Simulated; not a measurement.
# Zirconium, beta-Sn type under r²SCAN: structure, energy and stiffness, part 3 of 3

The plan for zirconium in the beta-Sn type structure: relax it, solve it on a dense k-mesh, then scale the cell to 7 volumes from 88 to 112 % of the relaxed one and try a fit of the equation of state. The start is ferromagnetic. The k-meshes are 12×12×8 for the relaxation; 19×19×18 for the dense run; 13×13×13 for the volumes.

DFT, r2SCAN, plane waves (500 eV) with PAW, scalar-relativistic. Earlier steps stand in the parts before.

### 7 At 100 % of the relaxed volume

File input.yaml:

```yaml
crystal:
  lattice:
    - [-3.6680659365, 3.6646903252, 1.5948157178]
    - [3.6646903252, -3.6680659365, 1.5948157178]
    - [1.9726020556, 1.9726020556, -1.600998156]
  atoms:
    - { symbol: Zr, position: [0.9997467139, 0.0002532861, 0.0], spin: 1.0 }
    - { symbol: Zr, position: [0.7502532861, 0.2497467139, 0.5], spin: 1.0 }
hamiltonian:
  xc: r2scan
  pseudopotentials:
    kind: paw
    paw:
      Zr: "pseudopotentials/Zr.paw"
basis:
  ecutwfc: 500
  fft_grid_basis: typed
kpoints:
  mp_grid: { grid: [13, 13, 13], shift: [0, 0, 0] }
magnetization:
  spin_polarized: true
scf:
  occupations: { method: fermi_dirac, width: 0.05 }
  lower_state_search: "off"
output:
  stress: true
  write_density: true
  write_potential: true
  elf: true
  volumetric_format: npy
```

Launch:

```sh
> dft run input.yaml --threads 2 --pin off --max-ram 6144MiB --backend cpu --events-out ev --progress --plain --runs-dir out
```

Log:

```text
Warning: RAYON_NUM_THREADS=2 ignored (pool sized by the plan → 2); use --threads N
[... 9 set-up lines as earlier in the session ...]
Crystal: 2 atoms, lattice volume = 46.097 Å³
Basis set: ecut = 500 eV, 1161 PW (Γ), exchange–correlation on 160×160×96 points (64 copies of the dense FFT grid, shifted against one another)
Bands: 17, of which v1, the nominal top of the filled ones, is band 12 counted from 1 (11 counted from 0)
[... 1 set-up line as earlier in the session ...]
Space group: C2/c (ITA 15), of the structure as read, at distance tolerance 3.6e-5 Å
Magnetic group: BNS 15.85 (UNI 92), of the structure as read, at distance tolerance 3.6e-5 Å
k-points: 595 of 2197
[... 5 set-up lines as earlier in the session ...]
Starting moments: Σ|m| = 2 μB on 2 of 2 sites
[... 2 set-up lines as earlier in the session ...]
iter 1 solved again at ethr=1.95e-3 eV; its pass at ethr=3.10e-3 eV (dr2=4.67e-1 eV) is discarded
SCF iter   1: F=-8389.643246 eV  HF=-8389.591658 eV  |F-HF|=5.16e-2  |Δ(HF+E_count)|=         —  Δρ=4.31e-2 (↑4.31e-2 ↓2.21e-2)  dr2=4.67e-1  dr2_τ=3.08e-2  dr2_m=4.11e-1  M=0.925 μB ∫|m|=0.925 μB  β_m=0.30  ethr=1.95e-3  ⟨swp⟩=1.0  Hψ=124123  notcnv=0
preconditioner: auto → Kerker (q_TF=auto, 2.447 Å⁻¹)  [metal: Δε(μ)=0.001 eV  Ē_g=4.134 eV  σ=0.050 eV  W_gap=0.01  n_scr=14 (ndim 8)  ℏωp=15.5 eV  f_vac=0.000  D(μ)=2.99/eV (n_scr^D=30)]
spin=Collinear: Kerker preconditioning applied to the charge; magnetization (m = ρ↑ − ρ↓) channel mixes plain (no charge-response kernel on spin).
SCF iter   2: F=-8389.730560 eV  HF=-8389.737813 eV  |F-HF|=7.25e-3  |Δ(HF+E_count)|=   1.46e-1  Δρ=3.17e-2 (↑3.17e-2 ↓1.70e-2)  dr2=2.73e-1  dr2_τ=4.32e-3  dr2_m=2.23e-1  M=0.839 μB ∫|m|=0.839 μB  β_m=0.30  ethr=1.95e-3  ⟨swp⟩=2.5  Hψ=35630  notcnv=0  κ⁻¹=1.0e0(r=1)
SCF iter   3: F=-8389.815942 eV  HF=-8389.737806 eV  |F-HF|=7.81e-2  |Δ(HF+E_count)|=   6.37e-6  Δρ=1.78e-2 (↑1.61e-2 ↓1.78e-2)  dr2=6.57e-3  dr2_τ=3.95e-3  dr2_m=1.19e-1  M=0.772 μB ∫|m|=0.772 μB  β_m=0.30  ethr=1.14e-3  ⟨swp⟩=2.0  Hψ=42519  notcnv=0  κ⁻¹=3.3e-3(r=2)
SCF iter   4: F=-8389.822783 eV  HF=-8389.778038 eV  |F-HF|=4.47e-2  |Δ(HF+E_count)|=   4.02e-2  Δρ=1.29e-2 (↑1.24e-2 ↓1.29e-2)  dr2=2.95e-3  dr2_τ=1.11e-3  dr2_m=6.68e-2  M=0.711 μB ∫|m|=0.711 μB  β_m=0.30  ethr=2.74e-5  ⟨swp⟩=2.1  Hψ=40822  notcnv=0  κ⁻¹=9.5e-4(r=3)
SCF iter   5: F=-8389.827260 eV  HF=-8389.801856 eV  |F-HF|=2.54e-2  |Δ(HF+E_count)|=   2.38e-2  Δρ=9.56e-3 (↑9.41e-3 ↓9.56e-3)  dr2=7.02e-5  dr2_τ=5.90e-4  dr2_m=3.80e-2  M=0.657 μB ∫|m|=0.657 μB  β_m=0.30  ethr=1.23e-5  ⟨swp⟩=2.1  Hψ=41252  notcnv=0  κ⁻¹=2.9e-5(r=4)
SCF iter   6: F=-8389.830077 eV  HF=-8389.814724 eV  |F-HF|=1.54e-2  |Δ(HF+E_count)|=   1.29e-2  Δρ=7.31e-3 (↑7.31e-3 ↓7.10e-3)  dr2=6.67e-5  dr2_τ=3.24e-4  dr2_m=2.19e-2  M=0.612 μB ∫|m|=0.612 μB  β_m=0.30  ethr=2.93e-7  ⟨swp⟩=2.0  Hψ=35561  notcnv=0  κ⁻¹=1.4e-5(r=5)
SCF iter   7: F=-8389.832032 eV  HF=-8389.822492 eV  |F-HF|=9.54e-3  |Δ(HF+E_count)|=   7.77e-3  Δρ=5.59e-3 (↑5.59e-3 ↓5.45e-3)  dr2=3.55e-5  dr2_τ=1.79e-4  dr2_m=1.29e-2  M=0.573 μB ∫|m|=0.573 μB  β_m=0.93  ethr=2.78e-7  ⟨swp⟩=2.0  Hψ=35503  notcnv=0
Mixer restart at iter 7: flushing history
spin-set hold released at iteration 7 (site moments contracting): the magnetisation degrees of freedom join the quasi-Newton model from the next iteration; the mixer history was flushed
SCF iter   8: F=-8389.835615 eV  HF=-8389.833895 eV  |F-HF|=1.72e-3  |Δ(HF+E_count)|=   1.14e-2  Δρ=1.76e-3 (↑1.76e-3 ↓1.67e-3)  dr2=8.67e-5  dr2_τ=1.45e-4  dr2_m=1.23e-3  M=0.469 μB ∫|m|=0.469 μB  β_m=1.20  ethr=1.48e-7  ⟨swp⟩=3.4  Hψ=44081  notcnv=0  κ⁻¹=1.0e0(r=1)
SCF iter   9: F=-8389.838109 eV  HF=-8389.836988 eV  |F-HF|=1.12e-3  |Δ(HF+E_count)|=   3.09e-3  Δρ=8.06e-4 (↑8.06e-4 ↓8.02e-4)  dr2=1.38e-4  dr2_τ=2.60e-5  dr2_m=2.45e-4  M=0.358 μB ∫|m|=0.359 μB  β_m=1.20  ethr=1.48e-7  ⟨swp⟩=2.0  Hψ=35700  notcnv=0  κ⁻¹=1.6e-2(r=2)
SCF iter  10: F=-8389.839794 eV  HF=-8389.839116 eV  |F-HF|=6.79e-4  |Δ(HF+E_count)|=   2.13e-3  Δρ=5.77e-4 (↑5.36e-4 ↓5.77e-4)  dr2=1.41e-4  dr2_τ=9.26e-6  dr2_m=1.02e-4  M=0.262 μB ∫|m|=0.264 μB  β_m=1.20  ethr=1.48e-7  ⟨swp⟩=2.8  Hψ=37409  notcnv=0  κ⁻¹=1.8e-3(r=3)
SCF iter  11: F=-8389.841486 eV  HF=-8389.841396 eV  |F-HF|=9.04e-5  |Δ(HF+E_count)|=   2.28e-3  Δρ=2.71e-4 (↑1.94e-4 ↓2.71e-4)  dr2=5.30e-5  dr2_τ=1.53e-6  dr2_m=1.30e-5  M=0.095 μB ∫|m|=0.096 μB  β_m=0.49  ethr=1.48e-7  ⟨swp⟩=3.8  Hψ=51675  notcnv=0  κ⁻¹=7.6e-4(r=4)
SCF iter  12: F=-8389.841729 eV  HF=-8389.841752 eV  |F-HF|=2.25e-5  |Δ(HF+E_count)|=   3.56e-4  Δρ=1.03e-4 (↑8.15e-5 ↓1.03e-4)  dr2=5.04e-6  dr2_τ=1.28e-7  dr2_m=1.62e-6  M=-0.009 μB ∫|m|=0.011 μB  β_m=1.18  ethr=1.48e-7  ⟨swp⟩=3.0  Hψ=42307  notcnv=0  κ⁻¹=9.1e-5(r=5)
SCF iter  13: F=-8389.841742 eV  HF=-8389.841742 eV  |F-HF|=4.78e-7  |Δ(HF+E_count)|=   1.04e-5  Δρ=5.10e-5 (↑3.38e-5 ↓5.10e-5)  dr2=2.97e-6  dr2_τ=4.17e-8  dr2_m=1.54e-7  M=0.003 μB ∫|m|=0.003 μB  β_m=1.20  ethr=2.10e-8  ⟨swp⟩=2.0  Hψ=36416  notcnv=0  κ⁻¹=3.7e-5(r=6)
SCF iter  14: F=-8389.841742 eV  HF=-8389.841743 eV  |F-HF|=9.48e-7  |Δ(HF+E_count)|=   1.24e-6  Δρ=2.06e-5 (↑2.06e-5 ↓1.71e-5)  dr2=2.79e-7  dr2_τ=1.07e-8  dr2_m=8.81e-8  M=-0.006 μB ∫|m|=0.007 μB  β_m=1.20  ethr=1.24e-8  ⟨swp⟩=2.0  Hψ=35484  notcnv=0  κ⁻¹=2.0e-5(r=7)
SCF iter  15: F=-8389.841743 eV  HF=-8389.841744 eV  |F-HF|=1.35e-6  |Δ(HF+E_count)|=   1.33e-6  Δρ=1.36e-5 (↑1.36e-5 ↓1.12e-5)  dr2=1.67e-7  dr2_τ=5.94e-9  dr2_m=2.89e-8  M=-0.003 μB ∫|m|=0.003 μB  β_m=1.20  ethr=4.17e-10  ⟨swp⟩=9.8  Hψ=143898  notcnv=0  κ⁻¹=2.6e-6(r=8)
SCF iter  16: F=-8389.841743 eV  HF=-8389.841743 eV  |F-HF|=9.90e-8  |Δ(HF+E_count)|=   9.35e-7  Δρ=5.67e-6 (↑5.05e-6 ↓5.67e-6)  dr2=1.27e-8  dr2_τ=9.17e-10  dr2_m=7.50e-9  M=-0.002 μB ∫|m|=0.002 μB  β_m=1.20  ethr=4.17e-10  ⟨swp⟩=6.0  Hψ=123812  notcnv=0  κ⁻¹=1.1e-5(r=8)
iter 17 did not close the SCF: its close was put off for a magnetic moment that had not settled (scf_convergence_deferred on its scf_iter line)
SCF iter  17: F=-8389.841743 eV  HF=-8389.841743 eV  |F-HF|=1.88e-8  |Δ(HF+E_count)|=   2.23e-8  Δρ=2.15e-6 (↑1.57e-6 ↓2.15e-6)  dr2=3.61e-9  dr2_τ=7.41e-11  dr2_m=5.35e-10  M=-0.000 μB ∫|m|=0.000 μB  β_m=0.30  ethr=5.28e-11  ⟨swp⟩=9.2  Hψ=133658  notcnv=0  κ⁻¹=8.5e-6(r=8)
iter 18 did not close the SCF: its close was put off for a magnetic moment that had not settled (scf_convergence_deferred on its scf_iter line)
SCF iter  18: F=-8389.841743 eV  HF=-8389.841743 eV  |F-HF|=2.55e-10  |Δ(HF+E_count)|=   2.16e-8  Δρ=9.89e-7 (↑9.89e-7 ↓8.71e-7)  dr2=1.82e-10  dr2_τ=1.83e-11  dr2_m=2.75e-10  M=0.000 μB ∫|m|=0.000 μB  β_m=0.86  ethr=1.51e-11  ⟨swp⟩=5.0  Hψ=108790  notcnv=0  κ⁻¹=1.3e-6(r=8)
iter 19 did not close the SCF: its close was put off for a magnetic moment that had not settled (scf_convergence_deferred on its scf_iter line)
SCF iter  19: F=-8389.841743 eV  HF=-8389.841743 eV  |F-HF|=1.53e-10  |Δ(HF+E_count)|=  6.98e-10  Δρ=4.08e-7 (↑4.08e-7 ↓3.94e-7)  dr2=9.03e-11  dr2_τ=3.70e-12  dr2_m=3.10e-11  M=-0.000 μB ∫|m|=0.000 μB  β_m=1.20  ethr=1.00e-12  ⟨swp⟩=4.4  Hψ=105780  notcnv=0  κ⁻¹=1.6e-6(r=8)
SCF iter  20: F=-8389.841743 eV  HF=-8389.841743 eV  |F-HF|=2.73e-11  |Δ(HF+E_count)|=  3.33e-10  Δρ=1.90e-7 (↑1.47e-7 ↓1.90e-7)  dr2=2.17e-11  dr2_τ=8.50e-13  dr2_m=3.64e-12  M=0.000 μB ∫|m|=0.000 μB  ethr=1.00e-12  ⟨swp⟩=4.1  Hψ=99070  notcnv=0
WARN: the starting moments were not kept: the SCF closed with an absolute magnetisation of 3.4e-5 μB, where they sum to 2 μB in size (2 sites). That is at most 0.1 of that sum. Measured as dr2_m measures the in/out step, that magnetisation stands 1.1e-10 eV from none, at or under the dr2_threshold of 1.0e-7 eV: it is no larger than a step whose dr2_m would equal this threshold. The system may hold no moment; this SCF shows only that its start led to no more than that. To try another start: raise the starting moments (crystal.atoms[].spin, magnetization.per_species, magnetization.initial_magnetization, or on a non-collinear deck that types none of these the spinor_matrix: blocks that start its atoms; where the total moment is fixed, keep their sum and leave initial_magnetization as it is; typed ones take the place of any that the run laid by itself, positive ones on a crystal's lanthanoids without a Hubbard term where scf.initial_density.shell_occupations: [] is typed) or, if the notice of its spin-set hold's release reads "site moments contracting" or "site moments show no strong build", lengthen the hold (scf.mixing.spin_hold: { on: { confirm: 4 } }). Each may lead to a state that holds a moment. A second SCF, from the converged charge density, with the starting moments and any scf.initial_density.shell_occupations laid on it anew, would have followed, and was not run: the deck does not ask for one (magnetization.retry_lost_moments is false, the default). To let it run, set magnetization.retry_lost_moments: true and run the deck again, where that key's refused combinations let it; where memory then withholds it, that run's warning says so.
SCF 1 converged in 20 iterations: F = -8389.841743 eV  dr2 = 2.17e-11
this state was not tested for a lower state beside it, because the mixer in use, unlike msr1, does not test its closes by its own steps (another_mixer; see scf.mixing.algorithm and scf.lower_state_search)
SCF converged after 20 iterations
Magnetization: 0.0000 μB (12.0000 up, 12.0000 down)
Absolute magnetization: 0.0000 μB (∫|ρ↑−ρ↓|, with the PAW one-centre terms)
Spin contamination: 0.0000 ħ² per cell (⟨S²⟩ above its minimum at these occupations)
Per-site moments (μB) at R_I (Å): [(1.0665664620557173e-5, 1.2566250446281726), (1.0665664620461991e-5, 1.2566250446281726)]
Free energy (F): -8389.841743 eV
Harris-Foulkes:  -8389.841743 eV  (|F-HF|=2.73e-11)
Internal energy: -8389.814854 eV  (E = F + TS)
E sigma→0 (E₀):  -8389.828299 eV
Entropy (-TS):   -0.026889 eV (-13.444 meV/atom)
Fermi energy:    13.981528 eV
--- Per-component energies (eV) ---
  E_band       = -208.071940
  E_kinetic    = 664.543324
  E_local      = -1247.019588  (includes V_loc(G=0)·N_el)
  E_nonlocal   = 160.856980
  E_hartree    = 386.054190
  E_xc         = -310.401354
  E_vxc        = -421.051069  (∫ρ·V_xc dr)
  E_paw        = -5942.366686  (= ΣΔE_a)
  E_vpaw       = -162.524219  (= ΣTr[D̂ρ^β])
  E_aug_tail   = 0.000020  (compensation charges beyond the density's cutoff)
  E_vtau       = 25.014256  (kinetic-family band-sum trace: ∫τ·v_τ [+ j·A + Jᵃ·Aᵃ] dr)
  E_ewald      = -2101.152257
  E_core_change = -0.329483  (= ΣΔE_core)
  E_smearing   = -0.026889  (= −TS)
  E_closure    = 0.000000  (closes the sum)
  Σ components = -8389.841743   (vs F -8389.841743, Δ=0.00e0)
--- Stress (GPa, compression-positive) ---
        0.020034       0.015346       0.056494
        0.015346       0.020034       0.056494
        0.056494       0.056494       0.087224
  P = ⅓ Tr σ = 0.0424 GPa (0.424 kbar)
--- Band table (eV; the first three rows and the last of 1190) ---
  k-point 0 ↑: bands = ["-36.2898", "-36.0991", "-14.2056", "-13.2830", "-13.1185", "-13.1108", "-13.0781", "-12.9870", "8.2081", "11.0450", "14.6414", "15.1098", "15.1651", "15.5862", "15.6775", "16.2654", "16.4049"]
  k-point 1 ↑: bands = ["-36.2814", "-36.0962", "-14.1839", "-13.3260", "-13.1387", "-13.1286", "-13.1196", "-12.9884", "8.3865", "11.2287", "14.5869", "14.8480", "14.9549", "15.7424", "15.7973", "16.0617", "16.2916"]
  k-point 2 ↑: bands = ["-36.2577", "-36.0884", "-14.1210", "-13.4433", "-13.2668", "-13.1902", "-13.1437", "-12.9993", "8.8944", "11.7411", "14.2466", "14.3273", "14.4429", "15.5390", "16.2048", "16.2314", "16.2911"]
  k-point 594 ↓: bands = ["-36.0974", "-36.0945", "-14.1515", "-14.1458", "-13.3054", "-13.2908", "-13.2607", "-13.2592", "10.9954", "11.0305", "13.0552", "13.0698", "15.7799", "15.7861", "16.9691", "16.9970", "19.4851"]
```

It took 3.3 min on 2 threads of Arm Neoverse V1, shared host; peak memory 1.2 GiB.

The maps below are laid out on this run's own conventional cell (a, b, c = 3.190, 10.370, 3.206 Å).

Density in a lattice plane of the grid's cell (edges 10.37 and 3.21 Å, at 0.500 of the third edge), which holds Zr. It is the smooth density of the valence electrons, not physical close to the nuclei.

Ten even steps from '0' (0.14 e/Å³) to '9' (3.93 e/Å³):
```
000000000015851000000000
000000000000000015851000
000000000000000029792000
000000000000000015851000
000000000015851000000000
000000000039692000000000
```
Columns run along the first of these edges and rows up along the second, over one cell in 24 and 6 even steps from the bottom left corner. Atoms in the plane (fractional): Zr at (0.50, 1.00), Zr at (0.75, 0.50).

### 8 At 104 % of the relaxed volume

Changes to input.yaml since step 7:

```diff
@@ -2,5 +2,5 @@
   lattice:
-    - [-3.6680659365, 3.6646903252, 1.5948157178]
-    - [3.6646903252, -3.6680659365, 1.5948157178]
-    - [1.9726020556, 1.9726020556, -1.600998156]
+    - [-3.7163354974, 3.7129154651, 1.6158025419]
+    - [3.7129154651, -3.7163354974, 1.6158025419]
+    - [1.9985603227, 1.9985603227, -1.6220663373]
   atoms:
@@ -26,5 +26 @@
   stress: true
-  write_density: true
-  write_potential: true
-  elf: true
-  volumetric_format: npy
```

Launch:

```sh
> dft run input.yaml --threads 2 --pin off --max-ram 6144MiB --backend cpu --events-out ev --progress --plain --runs-dir out
```

Log (excerpt; [...] marks lines left out):

```text
Warning: RAYON_NUM_THREADS=2 ignored (pool sized by the plan → 2); use --threads N
[...]
[... 3 set-up lines as earlier in the session ...]
[...]
Crystal: 2 atoms, lattice volume = 47.941 Å³
Basis set: ecut = 500 eV, 1205 PW (Γ), exchange–correlation on 180×180×96 points (64 copies of the dense FFT grid, shifted against one another)
Bands: 17, of which v1, the nominal top of the filled ones, is band 12 counted from 1 (11 counted from 0)
[... 1 set-up line as earlier in the session ...]
[...]
WARN: the starting moments were not kept: the SCF closed with an absolute magnetisation of 7.6e-5 μB, where they sum to 2 μB in size (2 sites). That is at most 0.1 of that sum. Measured as dr2_m measures the in/out step, that magnetisation stands 4.9e-10 eV from none, at or under the [...]
SCF converged after 20 iterations
Magnetization: 0.0001 μB (12.0000 up, 12.0000 down)
Absolute magnetization: 0.0001 μB (∫|ρ↑−ρ↓|, with the PAW one-centre terms)
Spin contamination: 0.0000 ħ² per cell (⟨S²⟩ above its minimum at these occupations)
Per-site moments (μB) at R_I (Å): [(2.334534566219047e-5, 1.2731614810581642), (2.3345345662032357e-5, 1.2731614810581642)]
Free energy (F): -8389.823068 eV
[...]
E sigma→0 (E₀):  -8389.808870 eV
Entropy (-TS):   -0.028397 eV (-14.199 meV/atom)
Fermi energy:    13.354246 eV
[...]
--- Stress (GPa, compression-positive) ---
       -3.229353       0.037928       0.056870
        0.037928      -3.229353       0.056870
        0.056870       0.056870      -3.138112
  P = ⅓ Tr σ = -3.1989 GPa (-31.989 kbar)
```

It took 2.5 min on 2 threads of Arm Neoverse V1, shared host; peak memory 1.3 GiB.

### 9 At 108 % of the relaxed volume

Changes to input.yaml since step 8:

```diff
@@ -2,5 +2,5 @@
   lattice:
-    - [-3.7163354974, 3.7129154651, 1.6158025419]
-    - [3.7129154651, -3.7163354974, 1.6158025419]
-    - [1.9985603227, 1.9985603227, -1.6220663373]
+    - [-3.7633827133, 3.7599193849, 1.6362579101]
+    - [3.7599193849, -3.7633827133, 1.6362579101]
+    - [2.0238612405, 2.0238612405, -1.6426010025]
   atoms:
```

Launch:

```sh
> dft run input.yaml --threads 2 --pin off --max-ram 6144MiB --backend cpu --events-out ev --progress --plain --runs-dir out
```

Log (excerpt; [...] marks lines left out):

```text
Warning: RAYON_NUM_THREADS=2 ignored (pool sized by the plan → 2); use --threads N
[...]
[... 3 set-up lines as earlier in the session ...]
[...]
Crystal: 2 atoms, lattice volume = 49.785 Å³
Basis set: ecut = 500 eV, 1241 PW (Γ), exchange–correlation on 180×180×100 points (64 copies of the dense FFT grid, shifted against one another)
Bands: 17, of which v1, the nominal top of the filled ones, is band 12 counted from 1 (11 counted from 0)
[... 1 set-up line as earlier in the session ...]
[...]
WARN: the starting moments were not kept: the SCF closed with an absolute magnetisation of 7.7e-5 μB, where they sum to 2 μB in size (2 sites). That is at most 0.1 of that sum. Measured as dr2_m measures the in/out step, that magnetisation stands 5.0e-10 eV from none, at or under the [...]
SCF converged after 24 iterations
Magnetization: 0.0001 μB (12.0000 up, 12.0000 down)
Absolute magnetization: 0.0001 μB (∫|ρ↑−ρ↓|, with the PAW one-centre terms)
Spin contamination: 0.0000 ħ² per cell (⟨S²⟩ above its minimum at these occupations)
Per-site moments (μB) at R_I (Å): [(2.45050005168214e-5, 1.2892791601890738), (2.450500051686252e-5, 1.2892791601890738)]
Free energy (F): -8389.770007 eV
[...]
E sigma→0 (E₀):  -8389.755036 eV
Entropy (-TS):   -0.029941 eV (-14.970 meV/atom)
Fermi energy:    12.770994 eV
[...]
--- Stress (GPa, compression-positive) ---
       -5.991052       0.047970       0.054781
        0.047970      -5.991052       0.054781
        0.054781       0.054781      -5.857000
  P = ⅓ Tr σ = -5.9464 GPa (-59.464 kbar)
```

Wall time 3.5 min (2 threads of Arm Neoverse V1, shared host); peak memory 1.3 GiB.

### 10 At 112 % of the relaxed volume

Changes to input.yaml since step 9:

```diff
@@ -2,5 +2,5 @@
   lattice:
-    - [-3.7633827133, 3.7599193849, 1.6362579101]
-    - [3.7599193849, -3.7633827133, 1.6362579101]
-    - [2.0238612405, 2.0238612405, -1.6426010025]
+    - [-3.8092821481, 3.8057765797, 1.6562142417]
+    - [3.8057765797, -3.8092821481, 1.6562142417]
+    - [2.0485449078, 2.0485449078, -1.6626346964]
   atoms:
```

Launch:

```sh
> dft run input.yaml --threads 2 --pin off --max-ram 6144MiB --backend cpu --events-out ev --progress --plain --runs-dir out
```

Log (excerpt; [...] marks lines left out):

```text
Warning: RAYON_NUM_THREADS=2 ignored (pool sized by the plan → 2); use --threads N
[...]
[... 3 set-up lines as earlier in the session ...]
[...]
Crystal: 2 atoms, lattice volume = 51.629 Å³
Basis set: ecut = 500 eV, 1295 PW (Γ), exchange–correlation on 180×180×100 points (64 copies of the dense FFT grid, shifted against one another)
Bands: 17, of which v1, the nominal top of the filled ones, is band 12 counted from 1 (11 counted from 0)
[... 1 set-up line as earlier in the session ...]
[...]
WARN: the starting moments were not kept: the SCF closed with an absolute magnetisation of 4.7e-4 μB, where they sum to 2 μB in size (2 sites). That is at most 0.1 of that sum. Measured as dr2_m measures the in/out step, that magnetisation stands 1.5e-8 eV from none, at or under the [...]
Magnetization: 0.0005 μB (12.0002 up, 11.9998 down)
Absolute magnetization: 0.0005 μB (∫|ρ↑−ρ↓|, with the PAW one-centre terms)
Spin contamination: 0.0000 ħ² per cell (⟨S²⟩ above its minimum at these occupations)
Per-site moments (μB) at R_I (Å): [(0.00015563753557225796, 1.305003626488165), (0.00015563753557230547, 1.305003626488165)]
Free energy (F): -8389.687810 eV
[...]
E sigma→0 (E₀):  -8389.672071 eV
Entropy (-TS):   -0.031478 eV (-15.739 meV/atom)
Fermi energy:    12.226534 eV
[...]
--- Stress (GPa, compression-positive) ---
       -8.339456       0.044826       0.051134
        0.044826      -8.339456       0.051134
        0.051134       0.051134      -8.143284
  P = ⅓ Tr σ = -8.2741 GPa (-82.741 kbar)
```

It took 4.3 min on 2 threads of Arm Neoverse V1, shared host; peak memory 1.4 GiB.

### 11 Fitting the volumes

The cell was scaled evenly, with its shape and the fractional positions fixed.

```tsv
V (Å³/atom)	E − E₀ (meV/atom)	P from the stress (GPa)	P from the fit (GPa)
20.283	107.7	13.81	13.65
21.205	44.9	8.40	8.31
22.127	10.5	3.87	3.79
23.049	0.0	0.04	-0.03
23.971	9.7	-3.20	-3.27
24.892	36.6	-5.95	-6.01
25.814	78.1	-8.27	-8.34
```

Fit (Birch-Murnaghan, third order): V₀ = 23.041 Å³/atom, B₀ = 88 GPa, B₀′ = 3.1, largest residual 0.04 meV/atom.

Fit and stress differ a little: one follows E(σ → 0), the other the smeared free energy.

### 12 Results

This closing draws on all 3 parts.

```
                      quantity                                                value
space group (spins left aside)                                        C2/c (No. 15)
             conventional cell  a = 3.190 Å, b = 10.370 Å, c = 3.206 Å, β = 119.62°
                        volume                                       23.049 Å³/atom
             shortest distance                                              3.046 Å
               gap on the mesh                         none (levels filled in part)
                magnetic state                                         non-magnetic
               relative to hcp                                        +108 meV/atom
                   V₀, B₀, B₀′                          23.041 Å³/atom, 88 GPa, 3.1
```

In words: From the guessed start the volume shrank by 5.7 % in 17 steps. The cell has left its prototype: it ends as C2/c. What follows belongs to that structure, not to the type named at the start. The mesh has less symmetry than the lattice, which may have let the distortion in. Against the reference form of zirconium (hcp, computed apart with the same settings) it stands 108 meV/atom higher. The moments die out: the run ends non-magnetic. No gap shows: it is a metal or semimetal at this level. The fitted modulus is 88 GPa; letting shape and positions relax at each volume could only lower it.
